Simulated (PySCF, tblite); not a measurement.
# C5H12FGaO2: geometry, infrared bands and NMR shifts

Aim: predict the infrared bands and NMR shifts of C5H12FGaO2 (`CO[C@@H]1CC[C@@H](F)[O+]1[GaH3-]`).

Computed with tblite 0.8.0 and PySCF 2.14.0, with density-fitted response routines of our own, on a single molecule in the gas phase. Atoms count from 0, in the outputs and in this text.

### 1 Starting geometry

21 atoms, charge 0, multiplicity 1; geometry from: force field or distance geometry start.

Bonds of the start (Å): C0–O1 1.39, O1–C2 1.40, C2–C3 1.52, C3–C4 1.51, C4–C5 1.49, C5–F6 1.39, C5–O7 1.39, O7–Ga8 1.80, O7–C2 1.39, C0–H9 1.12, C0–H10 1.12, C0–H11 1.11, C2–H12 1.11, C3–H13 1.09, C3–H14 1.12, C4–H15 1.09, C4–H16 1.10, C5–H17 1.10, Ga8–H18 1.60, Ga8–H19 1.62, Ga8–H20 1.62.

### 2 Geometry optimisation with GFN2-xTB

What the job is given:

```
{"job": {"kind": "relax", "xc": "GFN2-xTB", "basis": "xTB"}, "charge": 0, "multiplicity": 1}
C      2.523400     0.553700     0.824200
O      1.426600     0.618400    -0.030300
C      0.452700    -0.344100     0.240700
C      0.274300    -1.267600    -0.952700
C     -1.186900    -1.643600    -0.836400
C     -1.781700    -0.474200    -0.130200
F     -2.695300    -0.963600     0.792800
O     -0.775500     0.239200     0.510400
Ga    -0.843900     2.018300     0.259200
H      3.263800     1.352100     0.562100
H      3.091300    -0.400200     0.656400
H      2.271600     0.673300     1.901300
H      0.684800    -1.002100     1.104300
H      0.468000    -0.782600    -1.907300
H      0.895500    -2.187400    -0.776600
H     -1.362300    -2.541500    -0.236500
H     -1.653200    -1.772500    -1.829700
H     -2.361900     0.132800    -0.846100
H     -0.957800     2.463100    -1.269400
H     -2.156500     2.577800     1.017600
H      0.414300     2.767500     0.945800
```

Started as:

```console
$ OMP_NUM_THREADS=1 python probes_run.py task.json out
```

One launch serves the whole session: the jobs run in the order shown.

The log of the run:

```text
step      E/eV     max force
  0    -840.15139    3.272
  1    -840.48570    2.441
  2    -840.72748    1.222
  3    -840.83790    0.628
  4    -840.90534    0.660
  5    -840.94213    0.541
  6    -840.96298    0.364
  7    -840.97845    0.287
  8    -840.98864    0.212
  9    -840.99463    0.189
 10    -840.99995    0.188
 11    -841.00577    0.208
 12    -841.01211    0.217
 13    -841.01894    0.213
 14    -841.02511    0.221
 15    -841.02941    0.127
 16    -841.03245    0.150
 17    -841.03534    0.163
 18    -841.03875    0.217
 19    -841.04320    0.225
 20    -841.04866    0.169
 21    -841.05461    0.202
 22    -841.06018    0.178
 23    -841.06488    0.164
 24    -841.06842    0.167
 25    -841.07147    0.134
 26    -841.07525    0.133
 27    -841.08041    0.188
 28    -841.08652    0.186
 29    -841.09210    0.176
 30    -841.09646    0.173
 31    -841.10059    0.148
 32    -841.10528    0.165
 33    -841.10957    0.139
 34    -841.11262    0.132
 35    -841.11486    0.105
 36    -841.11705    0.136
 37    -841.11947    0.144
 38    -841.12157    0.111
 39    -841.12316    0.096
 40    -841.12468    0.114
 41    -841.12651    0.134
 42    -841.12842    0.129
 43    -841.12997    0.095
 44    -841.13110    0.068
 45    -841.13211    0.101
 46    -841.13324    0.108
 47    -841.13436    0.083
 48    -841.13528    0.082
 49    -841.13601    0.058
 50    -841.13670    0.071
 51    -841.13751    0.072
 52    -841.13858    0.101
 53    -841.13987    0.108
 54    -841.14130    0.105
 55    -841.14284    0.106
 56    -841.14454    0.118
 57    -841.14678    0.143
 58    -841.15019    0.161
 59    -841.15513    0.208
 60    -841.16139    0.202
 61    -841.16811    0.227
 62    -841.17409    0.213
 63    -841.17862    0.157
 64    -841.17706    0.259
 65    -841.18354    0.190
 66    -841.18513    0.092
 67    -841.18670    0.067
 68    -841.18858    0.092
 69    -841.18982    0.105
 70    -841.19104    0.066
 71    -841.19175    0.052
 72    -841.19221    0.051
 73    -841.19258    0.051
 74    -841.19295    0.036
 75    -841.19325    0.035
 76    -841.19350    0.040
 77    -841.19374    0.041
 78    -841.19398    0.035
 79    -841.19424    0.035
 80    -841.19459    0.045
 81    -841.19514    0.058
 82    -841.19605    0.070
 83    -841.19731    0.073
 84    -841.19864    0.092
 85    -841.20011    0.102
 86    -841.20189    0.112
 87    -841.20377    0.119
 88    -841.20611    0.120
 89    -841.20887    0.079
 90    -841.20929    0.262
 91    -841.21157    0.085
 92    -841.21268    0.069
 93    -841.21486    0.149
 94    -841.21613    0.075
 95    -841.21754    0.077
 96    -841.21877    0.054
 97    -841.21933    0.046
 98    -841.21982    0.045
 99    -841.22039    0.043
100    -841.22072    0.045
101    -841.22104    0.039
102    -841.22124    0.027
103    -841.22142    0.028
104    -841.22159    0.033
105    -841.22177    0.032
106    -841.22200    0.029
107    -841.22221    0.024
108    -841.22234    0.022
109    -841.22243    0.026
110    -841.22253    0.023
111    -841.22269    0.029
112    -841.22294    0.039
113    -841.22322    0.039
114    -841.22347    0.035
115    -841.22368    0.035
116    -841.22393    0.035
117    -841.22423    0.033
118    -841.22452    0.033
119    -841.22473    0.033
120    -841.22489    0.032
121    -841.22506    0.026
122    -841.22523    0.024
123    -841.22537    0.028
124    -841.22547    0.027
125    -841.22556    0.018
126    -841.22568    0.023
127    -841.22582    0.024
128    -841.22599    0.031
129    -841.22620    0.027
130    -841.22643    0.030
131    -841.22676    0.034
132    -841.22724    0.041
133    -841.22809    0.073
134    -841.22880    0.139
135    -841.23009    0.148
136    -841.23135    0.172
137    -841.23211    0.126
138    -841.23417    0.086
139    -841.23532    0.191
140    -841.23722    0.143
141    -841.24115    0.079
142    -841.24174    0.136
143    -841.24370    0.089
144    -841.24490    0.059
145    -841.24591    0.055
146    -841.24652    0.055
147    -841.24725    0.054
148    -841.24800    0.057
149    -841.24852    0.057
150    -841.24900    0.056
151    -841.24953    0.049
152    -841.25004    0.048
153    -841.25048    0.041
154    -841.25090    0.039
155    -841.25126    0.046
156    -841.25177    0.043
157    -841.25221    0.040
158    -841.25261    0.040
159    -841.25301    0.043
160    -841.25351    0.053
161    -841.25405    0.057
162    -841.25454    0.051
163    -841.25490    0.064
164    -841.25518    0.056
165    -841.25552    0.056
166    -841.25601    0.048
167    -841.25633    0.050
168    -841.25664    0.031
169    -841.25692    0.034
170    -841.25712    0.033
171    -841.25738    0.041
172    -841.25769    0.051
173    -841.25805    0.046
174    -841.25835    0.034
175    -841.25857    0.036
176    -841.25872    0.029
177    -841.25885    0.025
178    -841.25899    0.023
179    -841.25913    0.027
180    -841.25928    0.025
181    -841.25938    0.018
182    -841.25946    0.017
183    -841.25954    0.024
184    -841.25962    0.023
185    -841.25970    0.019
186    -841.25979    0.020
187    -841.25986    0.017
188    -841.25993    0.019
189    -841.26002    0.021
190    -841.26013    0.020
191    -841.26025    0.025
192    -841.26039    0.025
193    -841.26050    0.021
194    -841.26058    0.015
195    -841.26064    0.014
196    -841.26068    0.013
197    -841.26071    0.013
198    -841.26072    0.009
```

Hardware: 1 thread of Arm Neoverse N1, shared host.

Along the way: (not every step is listed)

| step | energy from step 0 (eV) | largest force (eV/Å) |
| --- | --- | --- |
| 0 | 0.0000 | 3.2715 |
| 1 | -0.3343 | 2.4413 |
| 2 | -0.5761 | 1.2219 |
| 3 | -0.6865 | 0.6279 |
| 4 | -0.7540 | 0.6600 |
| 5 | -0.7907 | 0.5410 |
| 6 | -0.8116 | 0.3641 |
| 7 | -0.8271 | 0.2869 |
| 8 | -0.8373 | 0.2124 |
| 26 | -0.9239 | 0.1330 |
| 44 | -0.9797 | 0.0681 |
| 62 | -1.0227 | 0.2128 |
| 80 | -1.0432 | 0.0451 |
| 98 | -1.0684 | 0.0455 |
| 116 | -1.0725 | 0.0355 |
| 134 | -1.0774 | 0.1391 |
| 152 | -1.0987 | 0.0479 |
| 170 | -1.1057 | 0.0333 |
| 188 | -1.1085 | 0.0193 |
| 193 | -1.1091 | 0.0212 |
| 194 | -1.1092 | 0.0151 |
| 195 | -1.1092 | 0.0145 |
| 196 | -1.1093 | 0.0133 |
| 197 | -1.1093 | 0.0133 |
| 198 | -1.1093 | 0.0094 |

Close pairs (by a distance rule), those that changed most:

| bond | before (Å) | after (Å) | change (Å) |
| --- | --- | --- | --- |
| O7–Ga8 | 1.798 | 2.243 | +0.445 |
| Ga8–H20 | 1.617 | 1.544 | -0.073 |
| C2–O7 | 1.386 | 1.436 | +0.050 |
| Ga8–H19 | 1.616 | 1.571 | -0.044 |
| Ga8–H18 | 1.596 | 1.552 | -0.044 |
| C3–H14 | 1.124 | 1.089 | -0.035 |
| C0–H9 | 1.120 | 1.088 | -0.032 |
| C4–C5 | 1.490 | 1.522 | +0.032 |

The end geometry stands in the next job.

### 3 Harmonic vibrations with GFN2-xTB

What the job is given:

```
{"job": {"kind": "ir", "xc": "GFN2-xTB", "basis": "xTB"}, "charge": 0, "multiplicity": 1}
C      2.321942     0.806381     1.034670
O      1.446333     0.437255    -0.021935
C      0.575329    -0.592680     0.268956
C      0.120336    -1.326775    -1.007032
C     -1.400693    -1.145207    -1.033316
C     -1.702711    -0.736360     0.400922
F     -1.807706    -1.856162     1.198181
O     -0.608485    -0.005879     0.832118
Ga    -0.502119     1.969510    -0.224682
H      2.899222     1.647843     0.657244
H      2.986569    -0.027837     1.279358
H      1.765040     1.119087     1.922938
H      1.009539    -1.282713     1.011846
H      0.603368    -0.860222    -1.864773
H      0.399331    -2.378051    -0.958567
H     -1.936300    -2.050704    -1.309777
H     -1.693818    -0.320460    -1.687936
H     -2.615214    -0.150827     0.552816
H     -0.171028     1.740958    -1.723434
H     -2.048335     2.134696     0.001791
H      0.350478     2.895088     0.670139
```

The log of the run:

```text
mode    cm-1     km/mol
  1      54.9      3.93
  2      79.3      5.17
  3     110.5      0.62
  4     125.6      1.18
  5     140.6     14.49
  6     170.0     22.92
  7     179.6      1.54
  8     207.7      1.74
  9     296.2     12.82
 10     380.2      6.62
 11     402.3      1.83
 12     420.0      1.64
 13     498.3     76.77
 14     516.0     71.74
 15     576.5     35.09
 16     671.3    382.62
 17     692.3     55.03
 18     751.1    116.21
 19     759.7    265.36
 20     799.9    331.83
 21     819.1     19.76
 22     879.4     24.72
 23     933.9    104.24
 24     968.7     15.50
 25     978.0    197.54
 26    1014.0     17.87
 27    1059.3    161.05
 28    1069.6     20.04
 29    1097.0     37.55
 30    1122.8     29.25
 31    1125.9      3.39
 32    1133.9     28.06
 33    1170.3     32.29
 34    1206.9     43.18
 35    1231.9     16.51
 36    1257.3     13.57
 37    1267.2      4.42
 38    1282.8      3.94
 39    1286.1      8.16
 40    1324.8     28.62
 41    1392.1      5.74
 42    1424.7      8.43
 43    1449.5      7.22
 44    1452.8     21.41
 45    1458.7     10.95
 46    1616.7    194.84
 47    1683.0    425.98
 48    1754.4    534.57
 49    2850.7     44.96
 50    2942.5     22.01
 51    2946.2     25.98
 52    2947.4     10.72
 53    2962.1     11.44
 54    3013.2      3.50
 55    3015.7     14.00
 56    3031.4      1.84
 57    3034.0     11.61
```

Hardware: 1 thread of Arm Neoverse N1, shared host.

The strongest bands and the atoms that carry them (share of the mass-weighted mode):

| cm⁻¹ | km/mol | atoms |
| --- | --- | --- |
| 671 | 382.6 | H18 41 %, H20 30 %, H19 21 % |
| 760 | 265.4 | H18 26 %, H20 22 %, H19 18 % |
| 800 | 331.8 | H19 48 %, H20 26 %, H18 20 % |
| 978 | 197.5 | C5 31 %, C3 11 % |
| 1059 | 161.1 | O1 19 %, C5 12 %, C0 12 %, C4 11 % |
| 1617 | 194.8 | H19 85 % |
| 1683 | 426.0 | H18 70 %, H20 16 %, H19 13 % |
| 1754 | 534.6 | H20 78 %, H18 19 % |

### 4 Shielding tensors: PBE0/pcSseg-1

The job, as its differences from that of step 3:

```diff
@@ -1,2 +1,2 @@
-{"job": {"kind": "ir", "xc": "GFN2-xTB", "basis": "xTB"}, "charge": 0, "multiplicity": 1}
+{"job": {"kind": "nmr", "xc": "PBE0", "basis": "pcSseg-1"}, "charge": 0, "multiplicity": 1}
 C      2.321942     0.806381     1.034670
```

Level: GIAO PBE0/pcSseg-1 NMR shielding, non-relativistic, gas phase.

The log of the run:

```text
coarse grid: 78640 points
cycle   1  E = -2371.6975455505  dE =  7.108e-01  |g| = 1.216e+00  |ddm| = 4.032e+00
cycle   2  E = -2371.5714118058  dE =  1.261e-01  |g| = 1.521e+00  |ddm| = 1.397e+00
cycle   3  E = -2371.8610863694  dE = -2.897e-01  |g| = 1.451e-01  |ddm| = 8.898e-01
cycle   4  E = -2371.8641028190  dE = -3.016e-03  |g| = 6.847e-02  |ddm| = 1.221e-01
cycle   5  E = -2371.8647708082  dE = -6.680e-04  |g| = 9.732e-03  |ddm| = 4.737e-02
cycle   6  E = -2371.8647830658  dE = -1.226e-05  |g| = 4.596e-03  |ddm| = 9.885e-03
cycle   7  E = -2371.8647869569  dE = -3.891e-06  |g| = 8.153e-04  |ddm| = 3.717e-03
final grid: 167816 points
cycle   8  E = -2371.8648424169  dE = -4.004e-08  |g| = 1.230e-03  |ddm| = 3.025e-03
cycle   9  E = -2371.8648419887  dE =  4.282e-07  |g| = 2.025e-03  |ddm| = 2.100e-03
cycle  10  E = -2371.8648426680  dE = -6.793e-07  |g| = 1.085e-04  |ddm| = 1.294e-03
cycle  11  E = -2371.8648426700  dE = -1.952e-09  |g| = 2.675e-05  |ddm| = 9.671e-05
cycle  12  E = -2371.8648426701  dE = -8.095e-11  |g| = 4.722e-06  |ddm| = 1.889e-05
converged SCF energy = -2371.8648426701

GIAO shielding tensors (ppm)
atom      isotropic    diamagn.    paramagn.     s11        s22        s33       span
  0 C      123.603     244.382    -120.779     90.948    101.103    178.758     87.810
  1 O      245.431     398.836    -153.405    160.871    264.777    310.645    149.773
  2 C       74.125     247.631    -173.506     43.211     78.681    100.483     57.272
  3 C      155.828     249.279     -93.451    126.060    156.647    184.776     58.716
  4 C      153.906     253.323     -99.417    133.698    153.111    174.909     41.211
  5 C       68.843     242.293    -173.451     44.477     68.527     93.524     49.047
  6 F      319.376     474.074    -154.698    215.467    351.764    390.896    175.429
  7 O      171.051     403.109    -232.058    104.613    181.597    226.945    122.332
  8 Ga    1428.329    2638.342   -1210.013   1324.125   1399.944   1560.916    236.791
  9 H       27.739      28.711      -0.973     23.724     25.059     34.433     10.709
 10 H       28.180      28.464      -0.283     23.847     25.824     34.870     11.023
 11 H       27.873      29.939      -2.066     23.719     26.045     33.854     10.134
 12 H       26.394      32.263      -5.869     23.422     25.815     29.945      6.523
 13 H       29.150      30.732      -1.581     25.218     27.690     34.544      9.326
 14 H       29.205      30.274      -1.069     24.453     27.054     36.109     11.656
 15 H       29.593      29.037       0.555     25.417     26.332     37.028     11.611
 16 H       28.822      30.682      -1.860     24.747     27.806     33.912      9.165
 17 H       25.172      29.564      -4.391     20.502     26.439     28.576      8.075
 18 H       26.779      30.763      -3.984     20.121     24.816     35.398     15.277
 19 H       27.125      30.302      -3.177     20.089     24.853     36.433     16.343
 20 H       27.090      30.621      -3.531     19.959     24.696     36.615     16.656
```

Wall time 2.2 min (1 thread of Arm Neoverse N1, shared host); peak memory 1.1 GiB.

The references, computed at this level on geometries of the same kind, shield at (ppm): ¹H TMS 31.72, ¹³C TMS 186.9, ¹⁹F CFCl3 170.9, ¹⁷O H2O 336.1. Their shielding less the atom's gives the shift. The references are single molecules in the gas phase, so shifts against H2O, NH3, PH3, H3PO4 or CFCl3 are not on the usual liquid scales and can be off by tens of ppm. Atoms listed in one row are averaged.

| atoms | environment | σ (ppm) | δ (ppm) |
| --- | --- | --- | --- |
| C5 | sp3 CH bonded to F and O | 68.8 | 118.1 |
| C2 | sp3 CH bonded to 2 O | 74.1 | 112.8 |
| C0 | methyl carbon bonded to O | 123.6 | 63.3 |
| C4 | sp3 CH2 in a ring | 153.9 | 33.0 |
| C3 | sp3 CH2 in a ring | 155.8 | 31.1 |
| H17 | hydrogen on an sp3 CH bonded to F and O | 25.17 | 6.54 |
| H12 | hydrogen on an sp3 CH bonded to 2 O | 26.39 | 5.32 |
| H18, H19, H20 | hydrogen on a Ga bonded to O | 27.00 | 4.72 |
| H9, H10, H11 | hydrogen on a methyl carbon bonded to O | 27.93 | 3.79 |
| H16 | hydrogen on an sp3 CH2 in a ring | 28.82 | 2.90 |
| H13 | hydrogen on an sp3 CH2 in a ring | 29.15 | 2.57 |
| H14 | hydrogen on an sp3 CH2 in a ring | 29.21 | 2.51 |
| H15 | hydrogen on an sp3 CH2 in a ring | 29.59 | 2.12 |
| O7 | donor oxygen of a Lewis adduct | 171.1 | 165.0 |
| O1 | ether oxygen | 245.4 | 90.6 |
| F6 | fluorine on an sp3 carbon | 319.4 | -148.4 |
| Ga8 | Ga bonded to O, 3 H | 1428 | – |

Charges from the same density, by scheme (e):

| atoms | Mulliken | IAO | Hirshfeld | ESP fit |
| --- | --- | --- | --- | --- |
| C0 | -0.04 | -0.21 | -0.03 | -0.23 |
| O1 | -0.51 | -0.33 | -0.09 | -0.30 |
| C2 | 0.27 | 0.25 | 0.12 | 0.30 |
| C3 | -0.16 | -0.29 | -0.08 | -0.14 |
| C4 | -0.26 | -0.30 | -0.08 | -0.11 |
| C5 | 0.41 | 0.35 | 0.13 | 0.18 |
| F6 | -0.33 | -0.33 | -0.12 | -0.22 |
| O7 | -0.54 | -0.33 | -0.08 | -0.27 |
| Ga8 | 0.31 | 0.25 | 0.24 | 0.58 |

Mayer bond orders: C0–O1 0.87, O1–C2 0.95, C2–C3 1.02, C3–C4 1.03, C4–C5 1.03, C5–F6 0.91, C5–O7 0.91, O7–Ga8 0.19, O7–C2 0.81.

Ring of atoms C2, C3, C4, C5, O7: NICS(0) -7.2, NICS(1) -4.0, NICS(1)zz -8.0 ppm (means of both faces).

Orbitals, density, ELF and potential are computed afterwards from the orbital file.

Frontier orbitals at PBE0/pcSseg-1, with the share of their density that lies nearest to each atom:

| orbital | energy (eV) | lies on |
| --- | --- | --- |
| HOMO | -7.16 | H19 51 %; H18 20 %; Ga8 10 % |
| LUMO | 0.53 | Ga8 22 %; H18, H19, H20 about 12 % each; O7 9 % |

ELF in a plane through or near 7 of the atoms.

Values, 10 rows by 14 columns:
```
0.00 0.00 0.00 0.00 0.00 0.00 0.00 0.00 0.00 0.00 0.00 0.00 0.00 0.00
0.00 0.00 0.00 0.00 0.01 0.01 0.01 0.34 0.31 0.01 0.00 0.00 0.00 0.00
0.00 0.00 0.00 0.24 0.97 0.71 0.17 0.84 0.95 0.30 0.00 0.00 0.00 0.00
0.00 0.00 0.00 0.22 0.99 0.70 0.73 0.18 0.23 0.01 0.00 0.00 0.00 0.00
0.00 0.00 0.44 0.69 0.02 0.18 0.10 0.08 0.11 0.91 0.46 0.02 0.00 0.00
0.00 0.01 0.98 1.00 0.49 0.36 0.67 0.34 0.62 0.51 0.93 0.90 0.01 0.00
0.00 0.00 0.03 0.37 0.38 0.41 0.23 0.73 0.39 0.26 0.92 0.92 0.00 0.00
0.00 0.00 0.00 0.27 0.29 0.00 0.01 0.54 1.00 0.83 0.00 0.00 0.00 0.00
0.00 0.00 0.00 0.00 0.00 0.00 0.00 0.00 0.07 0.00 0.00 0.00 0.00 0.00
0.00 0.00 0.00 0.00 0.00 0.00 0.00 0.00 0.00 0.00 0.00 0.00 0.00 0.00
```
The map spans 11.9 Å across and 11.0 Å up, centred on the molecule. Atoms in the plane (x, y in Å): O1 (-1.4, -0.4), C3 (0.9, -1.2), C4 (2.0, -0.2), Ga8 (-0.5, 1.9), H9 (-3.4, -0.1), H14 (1.2, -2.2), H15 (3.0, -0.7).

log10 of the density (e/Å³) in the same plane.

Ten even steps from '0' (-4.0) to '9' (2.0):
```
0000000000000000000000000000
0000000000011111110000000000
0000000112222233221000000000
0000011233333444332100000000
0000012344445555433210000000
0000123455566755443210000000
0000123455679965433321000000
0001123344567754444432100000
0002344444555544456543210000
0013456656676544567654321000
0013467666786655669765431000
0012456666776666766666431000
0002345555555567765554421000
0001234444344456665433210000
0000123332223345654321000000
0000011111111234443210000000
0000000000000012221000000000
0000000000000000000000000000
0000000000000000000000000000
0000000000000000000000000000
```
The map spans 11.9 Å across and 11.0 Å up, centred on the molecule. Atoms in the plane (x, y in Å): O1 (-1.4, -0.4), C3 (0.9, -1.2), C4 (2.0, -0.2), Ga8 (-0.5, 1.9), H9 (-3.4, -0.1), H14 (1.2, -2.2), H15 (3.0, -0.7).

On the surface of density 0.002 e/bohr³ the electrostatic potential runs from -1.12 to 1.40 V.

### 5 Results

| quantity | value |
| --- | --- |
| strongest single infrared mode (GFN2-xTB) | 1754 cm⁻¹, 535 km/mol |
| zero-point energy (GFN2-xTB) | 98.7 kcal/mol |
| ¹³C shifts against TMS (PBE0/pcSseg-1) | 118.1, 112.8, 63.3, 33.0, 31.1 ppm |
| ¹H shifts against TMS (PBE0/pcSseg-1, means over atoms taken as alike) | 6.54, 5.32, 4.72, 3.79, 2.90, 2.57, 2.51, 2.12 ppm |
| ¹⁷O shifts against H2O (PBE0/pcSseg-1) | 165.0, 90.6 ppm |
| ¹⁹F shifts against CFCl3 (PBE0/pcSseg-1) | -148.4 ppm |
| shieldings of Ga (PBE0/pcSseg-1) | Ga8 1428.3 ppm |
| surface potential, least and greatest | -1.12 V and 1.40 V |

**Reading.** Over 198 steps the energy fell by 1.109 eV; of the close pairs, O7–Ga8 changed most, 1.798 to 2.243 Å. No mode is imaginary among the 57: a minimum at this level. The strongest single mode, at 1754 cm⁻¹, moves mainly H20. GFN2-xTB is a fitted tight-binding method: band positions and strengths are rough. Its intensities can rank the bands wrongly. The most deshielded hydrogen is H17 (hydrogen on an sp3 CH bonded to F and O), at 6.54 ppm: its carbon carries F and O, hence the downfield position. At PBE0/pcSseg-1: The largest span, 237 ppm, is at Ga8, where the paramagnetic term is -1210 ppm. Spin-orbit coupling is left out, which matters for shieldings and couplings at and beside the heavy atoms.
